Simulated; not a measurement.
# N started on an O site in perovskite SrHfO3, 40 atoms, charge +1, part 2 of 2

unnamed code, PAW. Earlier steps stand in the parts before.

### 3 HSE06 on the final geometry

The input, in.yaml:

```yaml
crystal:
  lattice:
    - [8.211132, 0.000000, 0.000000]
    - [0.000000, 8.211132, 0.000000]
    - [0.000000, 0.000000, 8.211132]
  atoms:
    - { symbol: Sr, position: [0.995724, 0.978021, 0.009137] }
    - { symbol: Sr, position: [0.991547, 0.981180, 0.516520] }
    - { symbol: Sr, position: [0.993397, 0.495298, 0.014005] }
    - { symbol: Sr, position: [0.993798, 0.494019, 0.510255] }
    - { symbol: Sr, position: [0.507040, 0.011889, 0.989593] }
    - { symbol: Sr, position: [0.504832, 0.004924, 0.484241] }
    - { symbol: Sr, position: [0.507841, 0.517253, 0.984524] }
    - { symbol: Sr, position: [0.498661, 0.512035, 0.489244] }
    - { symbol: Hf, position: [0.251293, 0.249077, 0.235320], spin: 0.667 }
    - { symbol: Hf, position: [0.252354, 0.253863, 0.761124], spin: 0.667 }
    - { symbol: Hf, position: [0.249782, 0.749816, 0.250867] }
    - { symbol: Hf, position: [0.250281, 0.750289, 0.749198] }
    - { symbol: Hf, position: [0.751995, 0.248684, 0.249869] }
    - { symbol: Hf, position: [0.749290, 0.250016, 0.747923] }
    - { symbol: Hf, position: [0.749093, 0.748927, 0.250273] }
    - { symbol: Hf, position: [0.748621, 0.749955, 0.749753] }
    - { symbol: O, position: [0.301178, 0.292451, 0.999184] }
    - { symbol: O, position: [0.214510, 0.716592, 0.000154] }
    - { symbol: O, position: [0.282740, 0.785293, 0.499907] }
    - { symbol: O, position: [0.713317, 0.281030, 0.998917] }
    - { symbol: O, position: [0.790230, 0.218132, 0.498962] }
    - { symbol: O, position: [0.782527, 0.718805, 0.999987] }
    - { symbol: O, position: [0.719559, 0.782951, 0.499925] }
    - { symbol: O, position: [0.001931, 0.225001, 0.201078] }
    - { symbol: O, position: [0.002530, 0.292123, 0.774249] }
    - { symbol: O, position: [0.999799, 0.786057, 0.276736] }
    - { symbol: O, position: [0.999405, 0.726298, 0.711653] }
    - { symbol: O, position: [0.498892, 0.269750, 0.296387] }
    - { symbol: O, position: [0.499668, 0.209427, 0.716842] }
    - { symbol: O, position: [0.499525, 0.710453, 0.226125] }
    - { symbol: O, position: [0.499742, 0.776696, 0.790067] }
    - { symbol: O, position: [0.282969, 0.999877, 0.213387] }
    - { symbol: O, position: [0.214997, 0.003202, 0.779868] }
    - { symbol: O, position: [0.216876, 0.496534, 0.286923] }
    - { symbol: O, position: [0.284617, 0.501007, 0.714016] }
    - { symbol: O, position: [0.718178, 0.999187, 0.217337] }
    - { symbol: O, position: [0.783489, 0.000353, 0.781647] }
    - { symbol: O, position: [0.782784, 0.498738, 0.280114] }
    - { symbol: O, position: [0.716208, 0.500433, 0.717019] }
    - { symbol: N, position: [0.221497, 0.223892, 0.498733], spin: 0.667 }
  symmetry: { detect: false }
kpoints:
  mp_grid: { grid: [1, 1, 1], shift: [0.25, 0.25, 0.25] }
hamiltonian:
  xc: hse06
total_charge: 1
magnetization:
  spin_polarized: true
scf:
  occupations: { method: fermi_dirac, width: 0.01 }
output:
  forces: true
  eigenvalues: true
  populations: true
  charged_corrections: { epsilon: 26 }
  eigenstates: { kpoints: [[0.25, 0.25, 0.25]], e_range: [-6.0, 6.0], localisation: true }
  write_density: true
  write_potential: true
  elf: true
  volumetric_format: npy
```

Run with:

```console
$ dft run in.yaml --threads 8 --pin off --max-ram 17100MiB --runs-dir r --events-out ev --progress --plain
```

The log of the run:

```text
Pseudopotentials: kind: paw
Functional definition: HSE06
  parameter a = 0.25
  parameter omega = 0.11/bohr
  exchange = pbe_x - a*pbe_x_sr(omega) + a*exact_x_sr(omega)
  correlation = pbe_c
Crystal: 40 atoms, lattice volume = 553.617 Å³
Basis set: ecut = 420 eV, 10827 PW (Γ), exchange–correlation on 120×120×120 points (8 copies of the dense FFT grid, shifted against one another)
Bands: 260, of which v1, the nominal top of the filled ones, is band 215 counted from 1 (214 counted from 0)
Symmetry: 1 space group operations
k-points: 1
Non-local potential: Sr, projectors of the file, l = 0: 3, l = 1: 2, l = 2: 2
Non-local potential: Hf, projectors of the file, l = 0: 3, l = 1: 2, l = 2: 2, l = 3: 3
Non-local potential: O, projectors of the file, l = 0: 2, l = 1: 2, l = 2: 1
Non-local potential: N, projectors of the file, l = 0: 2, l = 1: 2, l = 2: 1
PAW form: soft (Blöchl's): semilocal exchange-correlation on the pseudo side does not see the compensation charge
PAW frozen core: Sr, regenerated for the run's functional, and the local potential with it (the file was generated under x = pbe(κ = 0.804, μ = 0.2195149727645171), c = pbe(β = 0.06672455060314922))
PAW frozen core: Hf, regenerated for the run's functional, and the local potential with it (the file was generated under x = pbe(κ = 0.804, μ = 0.2195149727645171), c = pbe(β = 0.06672455060314922))
PAW frozen core: O, regenerated for the run's functional, and the local potential with it (the file was generated under x = pbe(κ = 0.804, μ = 0.2195149727645171), c = pbe(β = 0.06672455060314922))
PAW frozen core: N, regenerated for the run's functional, and the local potential with it (the file was generated under x = pbe(κ = 0.804, μ = 0.2195149727645171), c = pbe(β = 0.06672455060314922))
PAW one-centre angular grid: Sr, 110 points (default); XC on 64 Gauss nodes
PAW one-centre angular grid: Hf, 590 points (default); XC on 64 Gauss nodes
PAW one-centre angular grid: O, 110 points (default); XC on 96 Gauss nodes
PAW one-centre angular grid: N, 110 points (default); XC on 64 Gauss nodes
Initial density: superposition of atomic densities (chi_scale 0.1, normalization cell, long waves kept (reshape's long-wave potential 0.04 eV rms))
Starting moments: Σ|m| = 2.001 μB on 3 of 40 sites
Initial wavefunctions: pseudopotential atomic-orbital guess
Functional: x = pbe(κ = 0.804, μ = 0.2195149727645171), c = pbe(β = 0.06672455060314922), warm-up for x = pbe(κ = 0.804, μ = 0.2195149727645171) + 0.25 (exact − pbe) at short range (hse, ω = 0.20786987370883472 Å⁻¹), c = pbe(β = 0.06672455060314922); HSE06 as pw.x's `hse` composes it (authors' and Libxc's form: `xc: wpbeh`)
iter 1 solved again at ethr=9.19e-3 eV; its pass at ethr=1.00e-1 eV (dr2=3.95e1 eV) is discarded
SCF iter   1: F=—  HF=-167652.062293 eV  |F-HF|=—  |Δ(HF+E_count)|=         —  Δρ=5.17e-2 (↑3.94e-2 ↓5.17e-2)  dr2=4.09e1  dr2_m=1.10e0  M=1.999 μB ∫|m|=2.083 μB  β_m=0.30  ethr=9.19e-3  ⟨swp⟩=15.0  Hψ=2995  notcnv=0
preconditioner: auto → none  [insulator: Δε(μ)=0.166 eV  Ē_g=15.231 eV  σ=0.010 eV  W_gap=1.00  n_scr=170 (ndim 8)  ℏωp=29.5 eV  f_vac=0.000  D(μ)=0.05/eV (n_scr^D=0)]
SCF iter   2: F=—  HF=-167643.052815 eV  |F-HF|=—  |Δ(HF+E_count)|=    9.01e0  Δρ=2.95e-2 (↑1.96e-2 ↓2.95e-2)  dr2=1.09e1  dr2_m=7.99e-1  M=2.000 μB ∫|m|=2.038 μB  β_m=0.30  ethr=9.19e-3  ⟨swp⟩=4.5  Hψ=1321  notcnv=0
SCF iter   3: F=—  HF=-167641.872771 eV  |F-HF|=—  |Δ(HF+E_count)|=    1.18e0  Δρ=1.71e-2 (↑1.47e-2 ↓1.71e-2)  dr2=4.25e0  dr2_m=3.25e-1  M=2.000 μB ∫|m|=2.056 μB  β_m=0.30  ethr=2.53e-3  ⟨swp⟩=6.5  Hψ=1351  notcnv=0
SCF iter   4: F=—  HF=-167641.736124 eV  |F-HF|=—  |Δ(HF+E_count)|=   1.37e-1  Δρ=1.33e-2 (↑8.52e-3 ↓1.33e-2)  dr2=1.38e0  dr2_m=2.79e-1  M=2.000 μB ∫|m|=2.068 μB  β_m=0.30  ethr=9.88e-4  ⟨swp⟩=6.0  Hψ=1255  notcnv=0
iter 5 solved again at ethr=2.73e-5 eV; its pass at ethr=3.21e-4 eV (dr2=1.17e-1 eV) is discarded
SCF iter   5: F=—  HF=-167641.893973 eV  |F-HF|=—  |Δ(HF+E_count)|=   1.58e-1  Δρ=6.23e-3 (↑6.03e-3 ↓6.23e-3)  dr2=1.19e-1  dr2_m=1.19e-1  M=2.000 μB ∫|m|=2.089 μB  β_m=0.30  ethr=2.73e-5  ⟨swp⟩=6.0  Hψ=2525  notcnv=0  defer=26
SCF iter   6: F=—  HF=-167641.995158 eV  |F-HF|=—  |Δ(HF+E_count)|=   1.01e-1  Δρ=4.23e-3 (↑4.23e-3 ↓4.12e-3)  dr2=5.20e-2  dr2_m=7.67e-2  M=2.000 μB ∫|m|=2.107 μB  β_m=0.30  ethr=2.73e-5  ⟨swp⟩=14.0  Hψ=1395  notcnv=0  defer=7
SCF iter   7: F=—  HF=-167642.011303 eV  |F-HF|=—  |Δ(HF+E_count)|=   1.61e-2  Δρ=2.91e-3 (↑2.91e-3 ↓2.91e-3)  dr2=4.73e-3  dr2_m=4.18e-2  M=2.000 μB ∫|m|=2.124 μB  β_m=0.30  ethr=1.21e-5  ⟨swp⟩=9.0  Hψ=1308  notcnv=0  defer=8
SCF iter   8: F=—  HF=-167642.023218 eV  |F-HF|=—  |Δ(HF+E_count)|=   1.19e-2  Δρ=2.17e-3 (↑2.15e-3 ↓2.17e-3)  dr2=1.13e-3  dr2_m=2.34e-2  M=2.000 μB ∫|m|=2.139 μB  β_m=0.30  ethr=1.10e-6  ⟨swp⟩=8.0  Hψ=1534  notcnv=0  defer=7
[... 1 line left out ...]
spin-set hold released at iteration 8 (site moments contracting): the magnetisation degrees of freedom join the quasi-Newton model from the next iteration; the mixer history was flushed
[... 6 lines left out ...]
SCF 1 stopped early in 14 iterations: F = -167642.040228 eV  dr2 = 1.37e-6
Initial density: handed on by an earlier stage of this run
Starting moments: Σ|m| = 2.001 μB on 3 of 40 sites; this step starts from the density that it was given
Initial wavefunctions: those handed on with the density
Functional: x = pbe(κ = 0.804, μ = 0.2195149727645171) + 0.25 (exact − pbe) at short range (hse, ω = 0.20786987370883472 Å⁻¹), c = pbe(β = 0.06672455060314922); HSE06 as pw.x's `hse` composes it (authors' and Libxc's form: `xc: wpbeh`)
Exchange kernel: α = 0.2500, screened, ω = 0.2079 Å⁻¹, Wigner–Seitz truncation, v(0) = 795.0058 eV·Å³, q-mesh 1×1×1, nearest image of the exchange supercell L = 8.21 Å, pair-density grid 40×40×40, without the augmentation charges, whose exchange is taken in its separable form (sized by the pseudopotential files, 54×54×54 at the most)
Frozen-core exchange: fock
[... 1 line left out ...]
preconditioner: auto → none  [insulator: Δε(μ)=2.503 eV  Ē_g=20.073 eV  σ=0.010 eV  W_gap=1.00  n_scr=170 (ndim 8)  ℏωp=31.5 eV  f_vac=0.010  D(μ)=0.00/eV (n_scr^D=0)]
[... 1 line left out ...]
hybrid outer 1: dexx = +2.701e-1 eV, tail = 4.20e-3 eV
[... from here the SCF cycle lines were not kept, up to the last twenty ...]
preconditioner: auto → none  [insulator: Δε(μ)=2.393 eV  Ē_g=19.893 eV  σ=0.010 eV  W_gap=1.00  n_scr=170 (ndim 8)  ℏωp=31.5 eV  f_vac=0.015  D(μ)=0.00/eV (n_scr^D=0)]
[... 4 lines left out ...]
SCF iter   9: F=—  HF=-167662.342763 eV  |F-HF|=—  |Δ(HF+E_count)|=   3.52e-9  Δρ=5.99e-7 (↑5.03e-7 ↓5.99e-7)  dr2=3.28e-9  dr2_m=6.88e-10  M=2.000 μB ∫|m|=2.245 μB  β_m=0.68  ethr=4.59e-12  ⟨swp⟩=7.0  Hψ=1213  notcnv=0  defer=5
SCF iter  10: F=—  HF=-167662.342763 eV  |F-HF|=—  |Δ(HF+E_count)|=  9.02e-10  Δρ=3.80e-7 (↑2.23e-7 ↓3.80e-7)  dr2=1.36e-9  dr2_m=1.98e-10  M=2.000 μB ∫|m|=2.245 μB  β_m=0.65  ethr=5.97e-12 (applied; sched 1.00e-12)  ⟨swp⟩=3.5  Hψ=1015  notcnv=0
SCF iter  11: F=-167662.342763 eV  HF=-167662.342763 eV  |F-HF|=2.04e-10  |Δ(HF+E_count)|=  5.82e-11  Δρ=1.49e-7 (↑1.49e-7 ↓1.28e-7)  dr2=2.02e-10  dr2_m=4.97e-11  M=2.000 μB ∫|m|=2.245 μB  ethr=3.13e-12 (applied; sched 1.00e-12)  ⟨swp⟩=7.5  Hψ=965  notcnv=0
SCF 3 converged in 11 iterations: F = -167662.342763 eV  dr2 = 2.02e-10
  Residual-converged pass: ⟨swp⟩=3.5  Hψ=1200  notcnv=0  max |occ|·‖R‖ = 2.1e-7 eV (tolerance 2.7e-7 eV)  dr2=2.16e-10  dr2_m=5.24e-11  dr2_onsite=2.28e-11  max |Δocc| = 0.0e0
hybrid outer 2: dexx = +5.198e-5 eV, tail = 8.11e-7 eV, Δε = 1.15e-2 eV (about 5.47e-4 eV left of the loop's levels), ΔF = 1.31e-2 eV/Å (tail 1.93e-3)
SCF iter   1: F=—  HF=-167662.342762 eV  |F-HF|=—  |Δ(HF+E_count)|=         —  Δρ=2.49e-6 (↑1.34e-6 ↓2.49e-6)  dr2=4.92e-8  dr2_m=6.06e-9  M=2.000 μB ∫|m|=2.245 μB  β_m=0.30  ethr=9.43e-10  ⟨swp⟩=20.0  Hψ=1347  notcnv=2
preconditioner: auto → none  [insulator: Δε(μ)=2.394 eV  Ē_g=19.894 eV  σ=0.010 eV  W_gap=1.00  n_scr=170 (ndim 8)  ℏωp=31.5 eV  f_vac=0.015  D(μ)=0.00/eV (n_scr^D=0)]
SCF iter   2: F=—  HF=-167662.342762 eV  |F-HF|=—  |Δ(HF+E_count)|=   3.50e-8  Δρ=2.94e-6 (↑1.07e-6 ↓2.94e-6)  dr2=3.37e-8  dr2_m=1.10e-8  M=2.000 μB ∫|m|=2.245 μB  β_m=0.57  ethr=8.54e-12  ⟨swp⟩=5.5  Hψ=1417  notcnv=0  defer=4
SCF iter   3: F=—  HF=-167662.342762 eV  |F-HF|=—  |Δ(HF+E_count)|=   2.06e-8  Δρ=1.99e-6 (↑9.42e-7 ↓1.99e-6)  dr2=1.53e-8  dr2_m=6.39e-9  M=2.000 μB ∫|m|=2.245 μB  β_m=0.71  ethr=6.77e-12  ⟨swp⟩=5.0  Hψ=1333  notcnv=0  defer=4
SCF iter   4: F=—  HF=-167662.342762 eV  |F-HF|=—  |Δ(HF+E_count)|=   2.91e-9  Δρ=1.18e-6 (↑6.82e-7 ↓1.18e-6)  dr2=9.78e-9  dr2_m=1.93e-9  M=2.000 μB ∫|m|=2.245 μB  β_m=0.65  ethr=3.38e-12  ⟨swp⟩=4.0  Hψ=1168  notcnv=0  defer=7
SCF iter   5: F=—  HF=-167662.342762 eV  |F-HF|=—  |Δ(HF+E_count)|=  8.73e-11  Δρ=4.87e-7 (↑3.14e-7 ↓4.87e-7)  dr2=1.51e-9  dr2_m=4.78e-10  M=2.000 μB ∫|m|=2.245 μB  β_m=0.74  ethr=3.13e-12 (applied; sched 2.11e-12)  ⟨swp⟩=4.5  Hψ=1023  notcnv=0  defer=6
SCF iter   6: F=—  HF=-167662.342762 eV  |F-HF|=—  |Δ(HF+E_count)|=   1.28e-9  Δρ=2.37e-7 (↑1.38e-7 ↓2.37e-7)  dr2=7.35e-10  dr2_m=7.68e-11  M=2.000 μB ∫|m|=2.245 μB  β_m=0.63  ethr=5.64e-12 (applied; sched 1.00e-12)  ⟨swp⟩=3.0  Hψ=963  notcnv=0
SCF iter   7: F=-167662.342762 eV  HF=-167662.342762 eV  |F-HF|=5.82e-11  |Δ(HF+E_count)|=  5.82e-11  Δρ=8.71e-8 (↑6.24e-8 ↓8.71e-8)  dr2=7.83e-11  dr2_m=8.26e-12  M=2.000 μB ∫|m|=2.245 μB  ethr=3.09e-12 (applied; sched 1.00e-12)  ⟨swp⟩=6.0  Hψ=962  notcnv=0
SCF 4 converged in 7 iterations: F = -167662.342762 eV  dr2 = 7.83e-11
  Residual-converged pass: ⟨swp⟩=3.5  Hψ=1175  notcnv=0  max |occ|·‖R‖ = 2.2e-7 eV (tolerance 2.7e-7 eV)  dr2=1.10e-10  dr2_m=9.28e-12  dr2_onsite=8.75e-12  max |Δocc| = 0.0e0
hybrid outer 3: dexx = +1.912e-7 eV, tail = 1.86e-9 eV, Δε = 1.74e-4 eV (about 1.49e-5 eV left of the loop's levels), ΔF = 1.15e-3 eV/Å (tail 2.60e-4)
NSCF: frozen V_eff on 1 k-points
this state was not tested for a lower state beside it, because the functional holds exact exchange (a hybrid, or Hartree-Fock), whose exchange loop this test does not read (fock_operator); the stability check (scf.self_checks: high) cannot read this state: a pseudopotential is PAW: the check reads norm-conserving sets alone
hybrid SCF converged: 3 outer / 25 inner (+14 warm-up), last move |dexx| = 1.91e-7 eV, tail = 1.86e-9 eV
Magnetization: 2.0000 μB (216.0000 up, 214.0000 down)
Absolute magnetization: 2.2498 μB (∫|ρ↑−ρ↓|, with the PAW one-centre terms)
Spin contamination: 0.0128 ħ² per cell (⟨S²⟩ above its minimum at these occupations)
Per-site moments (μB) at R_I (Å): [(0.00011210140123920671, 1.0565018684474257), (0.00790448685280539, 1.0474685071578653), (0.00021195690338669094, 1.0418710269112208), (0.002387110811725865, 1.041475019363125), (0.00014731448227114894, 1.044958394122878), (0.001866045789497698, 1.0474040926054242), (-0.00010021815396071178, 1.0354781078084225), (-0.0013584984652043463, 1.0488828868154658), (-0.0 [...]
Free energy (F): -167662.342762 eV
Harris-Foulkes:  -167662.342762 eV  (|F-HF|=5.82e-11)
Internal energy: -167662.342762 eV  (E = F + TS)
E sigma→0 (E₀):  -167662.342762 eV
Fermi energy:    10.723919 eV
--- Per-component energies (eV) ---
  E_band       = -2005.005028
  E_kinetic    = 9479.338036
  E_local      = -64692.045685  (includes V_loc(G=0)·N_el)
  E_nonlocal   = -7328.845411
  E_hartree    = 28417.809505
  E_xc         = -4410.676015
  E_vxc        = -4496.791112  (∫ρ·V_xc dr)
  E_exx        = -1571.100422  (= α·E_x^exact, valence–valence)
  E_paw        = -80217.697042  (= ΣΔE_a)
  E_vpaw       = 11339.864327  (= ΣTr[D̂ρ^β])
  E_aug_tail   = 0.056341  (compensation charges beyond the density's cutoff)
  E_ewald      = -47344.786792
  E_core_change = 5.604730  (= ΣΔE_core)
  E_smearing   = -0.000000  (= −TS)
  E_closure    = -0.000008  (closes the sum)
  E_deformation_potential = 20.902724  (in the stress; not in F)
  Σ components = -167662.342762   (vs F -167662.342762, Δ=0.00e0)
--- Forces (eV/Å), atoms counted from 1 ---
  atom   1  Sr     0.01403590     0.00601672    -0.03056431
  atom   2  Sr    -0.15220340    -0.16983779     0.02550961
  atom   3  Sr     0.02185312     0.00849377    -0.01803388
  atom   4  Sr    -0.11708694     0.16196595    -0.00960130
  atom   5  Sr     0.00315189    -0.01459268     0.00667224
  atom   6  Sr     0.16012431    -0.11954990    -0.01070392
  atom   7  Sr     0.00094049    -0.01395850     0.03590356
  atom   8  Sr     0.09197725     0.07428091    -0.02387538
  atom   9  Hf     0.21074945     0.21424937    -0.93090060
  atom  10  Hf     0.03643138     0.04486709     0.98847573
  atom  11  Hf    -0.00662852    -0.12718733    -0.13921723
  atom  12  Hf     0.00145764     0.05911215     0.14828220
  atom  13  Hf    -0.13476103     0.03786507    -0.12322440
  atom  14  Hf     0.05850915     0.02398466     0.14077541
  atom  15  Hf    -0.00905501    -0.00883134    -0.01940383
  atom  16  Hf    -0.01667586     0.00799669     0.02141494
  atom  17  O     -0.12379748    -0.10349592    -0.02475149
  atom  18  O      0.02309083     0.01727362    -0.02126861
  atom  19  O     -0.02163607     0.04701836    -0.00573311
  atom  20  O      0.02616048    -0.01705957    -0.01619539
  atom  21  O      0.05913161    -0.01866763    -0.02115349
  atom  22  O     -0.02896808     0.01528419    -0.00461839
  atom  23  O      0.01862444     0.00942118     0.00905764
  atom  24  O      0.14155539    -0.00926798     0.14726905
  atom  25  O      0.14110432    -0.03513387    -0.10690517
  atom  26  O     -0.01333964     0.00287854     0.02334166
  atom  27  O     -0.00428996     0.01085689    -0.01581064
  atom  28  O     -0.14680474    -0.04518704     0.09541347
  atom  29  O     -0.15457849     0.04277742    -0.10098730
  atom  30  O      0.01593453     0.03483844     0.02798959
  atom  31  O      0.00911297    -0.00963612    -0.04470022
  atom  32  O     -0.04860164     0.14481835     0.13099449
  atom  33  O      0.02335788     0.15530777    -0.11780466
  atom  34  O      0.00836652    -0.15741781     0.12383199
  atom  35  O     -0.04981614    -0.18244006    -0.11292924
  atom  36  O      0.02646550    -0.01286451     0.04402982
  atom  37  O     -0.01272129    -0.00711937    -0.05084096
  atom  38  O     -0.00627396     0.00919062     0.00818056
  atom  39  O      0.01849043    -0.00390742    -0.00120925
  atom  40  N     -0.06340269    -0.07235967    -0.02667043
  max |Σ_I F_I| component: 3.87e-5 eV/Å
--- Charged-cell corrections in eV (Makov–Payne, q = +1.000 e, ε = 26.000) ---
  F (periodic)     = -167662.342762  (uncorrected; the corrections below are reported, never added to it)
  E_corr1          = +0.095686  (monopole, q²α_M/2εL)
  F Makov-Payne    = -167662.247075  (F + E_corr1; no measured alignment; for a localised charge, not one spread in a band: unchecked)
--- Band table (eV) ---
  k-point 0 ↑: bands = [... 203 lower levels ..., "8.9947", "9.0184", "9.0527", "9.0617", "9.0888", "9.1194", "9.1600", "9.3038", "9.3402", "9.4550", "9.4809", "9.4937", "9.5091", "15.9873", "16.0800", "16.1398", "16.3356", "16.3725", "16.4326", "17.0674", "17.1233", "17.2074", "17.2616", "17.2927", ... 33 higher levels ...]
  k-point 0 ↓: bands = [... 203 lower levels ..., "9.0878", "9.1183", "9.1424", "9.1716", "9.2420", "9.3469", "9.3813", "9.4779", "9.5021", "9.5160", "9.5240", "11.9179", "11.9547", "16.0033", "16.0978", "16.1467", "16.3521", "16.3782", "16.4501", "17.1233", "17.1640", "17.2675", "17.2862", "17.3155", ... 33 higher levels ...]
--- Löwdin populations: 40 sites ---
  site symbol       q [e]    m [muB]
     0     Sr      8.2293    -0.0002
     1     Sr      8.2286     0.0037
     2     Sr      8.2273    -0.0003
     3     Sr      8.2331    -0.0003
     4     Sr      8.2270    -0.0002
     5     Sr      8.2318    -0.0002
     6     Sr      8.2261    -0.0001
     7     Sr      8.2314    -0.0025
     8     Hf     24.6710    -0.0474
     9     Hf     24.6680    -0.0472
    10     Hf     24.6230    -0.0035
    11     Hf     24.6211    -0.0033
    12     Hf     24.6191    -0.0027
    13     Hf     24.6206    -0.0024
    14     Hf     24.6484    -0.0005
    15     Hf     24.6506    -0.0005
    16      O      6.8623    -0.0083
    17      O      6.9255     0.0112
    18      O      6.9190     0.0025
    19      O      6.9263     0.0090
    20      O      6.9219     0.0025
    21      O      6.9328     0.0002
    22      O      6.9239     0.0049
    23      O      6.9077     0.0289
    24      O      6.9057     0.0537
    25      O      6.9281     0.0003
    26      O      6.9334     0.0009
    27      O      6.9124     0.0754
    28      O      6.9105     0.0395
    29      O      6.9220     0.0004
    30      O      6.9237     0.0011
    31      O      6.9011     0.0300
    32      O      6.9039     0.0574
    33      O      6.9059     0.0770
    34      O      6.9034     0.0395
    35      O      6.9249    -0.0000
    36      O      6.9277     0.0008
    37      O      6.9227     0.0008
    38      O      6.9229    -0.0001
    39      N      5.4908     1.6928
  spilling = 0.005779 (of n_electrons = 430.000000)
```

Run time: 7.7 min. Hardware: 8 threads of Arm Neoverse-V1, shared host; peak memory 3.1 GiB.

At the single k point (¼, ¼, ¼) the filled levels end at 9.524 eV and the empty ones begin at 11.918 eV, a spacing of 2.39 eV.

The states next to the gap (eigenstates.tsv), from the top filled level:

```csv
level (eV),spin,filling,atoms sharing it,main element,its share,largest atom
-0.04,up,1.00,19.9,O,0.96,–
-0.03,up,1.00,19.2,O,0.96,–
-0.02,down,1.00,18.9,O,0.96,–
-0.01,up,1.00,15.2,O,0.96,O22 (0.10)
-0.01,down,1.00,15.5,O,0.96,O26 (0.13)
0.00,down,1.00,19.6,O,0.95,–
2.39,down,0.00,2.2,N,0.67,N40 (0.67)
2.43,down,0.00,2.2,N,0.67,N40 (0.67)
```

On these atoms HSE06 leaves forces up to 0.99 eV/Å (on Hf10), as they were relaxed at another level of theory (and may have been on other k points).

Largest Löwdin moments: N40 +1.69, O34 +0.08, O28 +0.08, O33 +0.06, O25 +0.05, Hf9 -0.05.

### 4 Summary of results

This closing draws on all 2 parts.

```
             level                     time  top filled to lowest empty (eV)  moment (μB)
PBEsol, relaxation  2.3 min (8 CPU threads)                             0.78         2.00
             HSE06  7.7 min (8 CPU threads)                             2.39         2.00
```

```
            quantity                              value
          relaxation  10 recorded steps, 1.97 eV gained
       largest shift                       0.52 Å (O17)
largest local moment                      +1.69 μB on N
```

Relaxation gains 1.97 eV, with shifts up to 0.52 Å (O17). At the same k points, PBEsol gives a spacing 1.61 eV smaller than the 2.39 eV of HSE06. In a defect cell this spacing can involve defect levels, so it need not be the gap.
